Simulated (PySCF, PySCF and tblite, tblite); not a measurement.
# C5H7FOS: a path driven as pyramidal inversion, and NMR exchange

How fast is pyramidal inversion in C5H7FOS (`CC1=C[C@@H](F)C[S@]1=O`), and when do the exchanging lines merge?

Programs: PySCF 2.14.0 with density-fitted response routines of our own, and tblite 0.8.0. All values are computed, except where a source is named. Atoms count from 0 throughout.

## 1. The molecule as given

15 atoms, charge 0, multiplicity 1; geometry from: force field or distance geometry start.

Bonds of the start (Å): C0–C1 1.50, C0–H10 1.09, C0–H8 1.09, C0–H9 1.10, C1–C2 1.34, C1–S6 1.78, C2–C3 1.50, C2–H11 1.08, C3–C5 1.51, C3–F4 1.38, C3–H12 1.09, C5–H13 1.09, C5–H14 1.09, C5–S6 1.83, S6–O7 1.51.

## 2. GFN2-xTB relaxation, start minimum

The job: settings as JSON, then the geometry in Å.

```
{"job": {"xc": "GFN2-xTB", "basis": "xTB", "kind": "relax"}, "charge": 0, "multiplicity": 1}
C      2.295800     0.304600    -0.106000
C      0.804600     0.126400    -0.126800
C      0.168500    -1.023800     0.140100
C     -1.330100    -0.958400     0.135200
F     -1.793900    -1.153200     1.416200
C     -1.781900     0.391700    -0.370600
S     -0.313500     1.485300    -0.425900
O     -0.285200     2.303200     0.839400
H      2.815200    -0.628900     0.129900
H      2.570000     1.049400     0.650000
H      2.632700     0.649700    -1.085700
H      0.663000    -1.947000     0.386000
H     -1.757900    -1.763500    -0.462700
H     -2.545900     0.846200     0.254400
H     -2.145600     0.326200    -1.395200
```

On the command line:

```bash
> OMP_NUM_THREADS=1 python ens_run.py task.json out
```

The driver reads the study from task.json and runs its stages one after another.

The log of the run:

```text
step      E/eV     max force
  0    -714.96803    2.644
  1    -715.06208    1.108
  2    -715.08257    0.413
  3    -715.08917    0.364
  4    -715.09339    0.202
  5    -715.09681    0.157
  6    -715.09901    0.151
  7    -715.10057    0.116
  8    -715.10179    0.085
  9    -715.10275    0.064
 10    -715.10359    0.076
 11    -715.10453    0.090
 12    -715.10552    0.101
 13    -715.10637    0.087
 14    -715.10702    0.061
 15    -715.10759    0.060
 16    -715.10817    0.064
 17    -715.10870    0.053
 18    -715.10910    0.044
 19    -715.10939    0.038
 20    -715.10961    0.037
 21    -715.10977    0.036
 22    -715.10989    0.028
 23    -715.11002    0.032
 24    -715.11015    0.033
 25    -715.11028    0.028
 26    -715.11039    0.025
 27    -715.11050    0.036
 28    -715.11066    0.050
 29    -715.11091    0.057
 30    -715.11121    0.047
 31    -715.11150    0.047
 32    -715.11177    0.047
 33    -715.11208    0.057
 34    -715.11249    0.068
 35    -715.11298    0.062
 36    -715.11351    0.074
 37    -715.11404    0.086
 38    -715.11457    0.074
 39    -715.11512    0.073
 40    -715.11579    0.082
 41    -715.11672    0.095
 42    -715.11820    0.146
 43    -715.12053    0.183
 44    -715.12361    0.196
 45    -715.12605    0.256
 46    -715.09966    0.689
 47    -715.13090    0.124
 48    -715.13274    0.123
 49    -715.13729    0.418
 50    -715.14033    0.133
 51    -715.14267    0.091
 52    -715.14694    0.163
 53    -715.14810    0.089
 54    -715.14933    0.072
 55    -715.15162    0.064
 56    -715.15233    0.068
 57    -715.15291    0.063
 58    -715.15358    0.058
 59    -715.15420    0.071
 60    -715.15480    0.062
 61    -715.15522    0.064
 62    -715.15552    0.046
 63    -715.15574    0.037
 64    -715.15588    0.024
 65    -715.15596    0.016
 66    -715.15601    0.021
 67    -715.15606    0.022
 68    -715.15610    0.013
 69    -715.15612    0.011
 70    -715.15614    0.013
 71    -715.15616    0.012
 72    -715.15620    0.017
 73    -715.15625    0.018
 74    -715.15629    0.019
 75    -715.15633    0.019
 76    -715.15637    0.018
 77    -715.15642    0.017
 78    -715.15647    0.015
 79    -715.15652    0.013
 80    -715.15654    0.012
 81    -715.15657    0.010
 82    -715.15659    0.009
 83    -715.15660    0.006
 84    -715.15661    0.006
 85    -715.15661    0.006
 86    -715.15662    0.006
 87    -715.15663    0.004
 88    -715.15663    0.005
 89    -715.15664    0.006
 90    -715.15664    0.005
 91    -715.15665    0.007
 92    -715.15665    0.007
 93    -715.15666    0.008
 94    -715.15667    0.007
 95    -715.15668    0.007
 96    -715.15669    0.008
 97    -715.15670    0.008
 98    -715.15671    0.008
 99    -715.15672    0.011
100    -715.15674    0.014
101    -715.15676    0.013
102    -715.15678    0.010
103    -715.15680    0.011
104    -715.15681    0.007
105    -715.15681    0.005
106    -715.15681    0.004
107    -715.15682    0.004
108    -715.15682    0.003
```

Relaxing gained 0.189 eV and moved the atoms by 0.48 Å on average (rms).

## 3. Relaxed scan, inversion

The job: settings as JSON, then the geometry in Å.

```
{"job": {"xc": "GFN2-xTB", "basis": "xTB", "coordinate": [["t", [1, 5, 7, 6], 0.3333333333333333], ["t", [5, 7, 1, 6], 0.3333333333333333], ["t", [7, 1, 5, 6], 0.3333333333333333]], "kind": "drive"}, "charge": 0, "multiplicity": 1}
C      2.249278     0.340050     0.005483
C      0.806043     0.032748    -0.105329
C      0.144713    -1.075268     0.177369
C     -1.337564    -1.042056    -0.043524
F     -2.001414    -1.662548     1.000886
C     -1.749162     0.419051    -0.140964
S     -0.270692     1.362031    -0.767759
O     -0.082692     2.525140     0.096898
H      2.777775    -0.426146     0.567523
H      2.365055     1.302497     0.503458
H      2.692918     0.425507    -0.986499
H      0.586879    -1.980100     0.563874
H     -1.618495    -1.613720    -0.940162
H     -1.971790     0.815067     0.849538
H     -2.595266     0.585736    -0.802704
```

The log of the run:

```text
point  coordinate     E/eV
  0     39.200     -715.02178
  1     30.700     -714.59549
  2     20.700     -713.92645
  3      8.400     -713.07243
  4    -20.700     -713.86955
  5    -30.900     -714.55146
  6    -39.500     -715.01661
  7    -45.900     -715.16670
```

The highest point is number 3, 45.0 kcal/mol above the first.

## 4. Nudged elastic band, leg 1

Changed since step 3:

```diff
@@ -1,2 +1,2 @@
-{"job": {"xc": "GFN2-xTB", "basis": "xTB", "coordinate": [["t", [1, 5, 7, 6], 0.3333333333333333], ["t", [5, 7, 1, 6], 0.3333333333333333], ["t", [7, 1, 5, 6], 0.3333333333333333]], "kind": "drive"}, "charge": 0, "multiplicity": 1}
+{"job": {"xc": "GFN2-xTB", "basis": "xTB", "kind": "neb"}, "charge": 0, "multiplicity": 1}
 C      2.249278     0.340050     0.005483
```

The log of the run:

```text
image   E - E0 / eV
  0       0.0000
  1       0.0522
  2       2.7787
  3       0.0496
  4       0.0175
  5      -0.0021
  6      -0.0120
```

The run did not converge, so its numbers are no properties of the molecule.

## 5. Saddle search, leg 1

The job: settings as JSON, then the geometry in Å.

```
{"job": {"xc": "GFN2-xTB", "basis": "xTB", "kind": "saddle"}, "charge": 0, "multiplicity": 1}
C      2.303878     0.318066     0.047017
C      0.852004     0.043811     0.068718
C      0.157468    -1.094059     0.064276
C     -1.346954    -1.025151     0.096792
F     -1.806280    -1.476475     1.336518
C     -1.860463     0.382425    -0.144472
S     -0.267795     1.377890    -0.241441
O     -0.042087     2.846958    -0.238919
H      2.860467    -0.546848     0.398177
H      2.532613     1.176911     0.675574
H      2.621204     0.559046    -0.966795
H      0.612019    -2.066762     0.000688
H     -1.777174    -1.727717    -0.627869
H     -2.530768     0.703803     0.650869
H     -2.308133     0.528102    -1.119132
```

The log of the run:

```text
step      E/eV     max force
  0    -713.07243   4.5083
  1    -712.69048   2.1243
  2    -712.68848   0.3099
  3    -712.70396   0.3600
  4    -712.71255   0.1069
  5    -712.71308   0.0401
  6    -712.71270   0.1448
  7    -712.71349   0.0334
  8    -712.71354   0.0022
lowest wavenumbers (cm-1): -902.7 41.3 68.6 154.7 180.6 272.6
```

Point group C1; 1 imaginary mode, 903i cm⁻¹, carried by S6, O7, C1. Steps downhill from it reached both ends.

## 6. Shieldings, start: PBE0/pcSseg-1 in cyclohexane

The job: settings as JSON, then the geometry in Å.

```
{"job": {"kind": "nmr", "xc": "PBE0", "basis": "pcSseg-1", "solvent": "cyclohexane", "pop": false}, "charge": 0, "multiplicity": 1}
C      2.249278     0.340050     0.005483
C      0.806043     0.032748    -0.105329
C      0.144713    -1.075268     0.177369
C     -1.337564    -1.042056    -0.043524
F     -2.001414    -1.662548     1.000886
C     -1.749162     0.419051    -0.140964
S     -0.270692     1.362031    -0.767759
O     -0.082692     2.525140     0.096898
H      2.777775    -0.426146     0.567523
H      2.365055     1.302497     0.503458
H      2.692918     0.425507    -0.986499
H      0.586879    -1.980100     0.563874
H     -1.618495    -1.613720    -0.940162
H     -1.971790     0.815067     0.849538
H     -2.595266     0.585736    -0.802704
```

The log of the run:

```text
coarse grid: 13568 points
cycle   1  E = -767.0911487610  dE =  1.461e+00  |g| = 9.760e-01  |ddm| = 3.785e+00
cycle   2  E = -766.4526336620  dE =  6.385e-01  |g| = 2.027e+00  |ddm| = 3.624e+00
cycle   3  E = -767.2528475089  dE = -8.002e-01  |g| = 2.629e-01  |ddm| = 3.026e+00
cycle   4  E = -767.2663503608  dE = -1.350e-02  |g| = 9.968e-02  |ddm| = 3.695e-01
cycle   5  E = -767.2681660109  dE = -1.816e-03  |g| = 2.102e-02  |ddm| = 9.571e-02
cycle   6  E = -767.2682454566  dE = -7.945e-05  |g| = 7.915e-03  |ddm| = 2.219e-02
cycle   7  E = -767.2682582212  dE = -1.276e-05  |g| = 2.409e-03  |ddm| = 8.209e-03
cycle   8  E = -767.2682596261  dE = -1.405e-06  |g| = 6.379e-04  |ddm| = 3.204e-03
final grid: 128208 points
cycle   9  E = -767.3358117198  dE = -2.880e-05  |g| = 1.132e-02  |ddm| = 3.263e-02
cycle  10  E = -767.3357648786  dE =  4.684e-05  |g| = 1.879e-02  |ddm| = 3.180e-02
cycle  11  E = -767.3358393777  dE = -7.450e-05  |g| = 2.657e-03  |ddm| = 2.210e-02
cycle  12  E = -767.3358407353  dE = -1.358e-06  |g| = 2.836e-04  |ddm| = 2.535e-03
cycle  13  E = -767.3358407464  dE = -1.108e-08  |g| = 1.469e-04  |ddm| = 3.583e-04
cycle  14  E = -767.3358407499  dE = -3.512e-09  |g| = 2.876e-05  |ddm| = 1.175e-04
cycle  15  E = -767.3358407501  dE = -1.553e-10  |g| = 1.071e-05  |ddm| = 3.971e-05
converged SCF energy = -767.3358407501

GIAO shielding tensors (ppm)
atom      isotropic    diamagn.    paramagn.     s11        s22        s33       span
  0 C      172.645     244.084     -71.439    156.841    172.825    188.270     31.429
  1 C       20.557     268.996    -248.439    -68.520     15.482    114.708    183.228
  2 C       51.217     253.309    -202.093    -43.015     67.087    129.577    172.591
  3 C       92.827     244.706    -151.879     56.528     84.218    137.736     81.209
  4 F      356.647     471.880    -115.233    302.652    361.124    406.166    103.514
  5 C      117.818     254.872    -137.054     66.867    121.322    165.265     98.398
  6 S      124.391    1052.603    -928.213    -24.675    111.453    286.394    311.069
  7 O      256.192     396.441    -140.249     40.477    248.928    479.171    438.694
  8 H       29.411      28.478       0.933     24.881     28.045     35.309     10.428
  9 H       28.953      28.277       0.676     24.170     28.639     34.051      9.882
 10 H       29.677      27.381       2.295     25.344     27.184     36.502     11.158
 11 H       25.129      32.406      -7.277     22.156     25.835     27.395      5.239
 12 H       26.043      28.895      -2.851     22.695     26.356     29.079      6.385
 13 H       28.601      30.628      -2.027     25.727     27.937     32.139      6.412
 14 H       27.379      29.295      -1.916     24.285     26.902     30.950      6.666
```

It took 22 s on 1 thread of Arm Neoverse V1, shared host; peak memory 0.89 GiB.

In short: HOMO -6.89 eV, LUMO -0.53 eV; dipole 3.72 D.

[end of part 1 of 2]
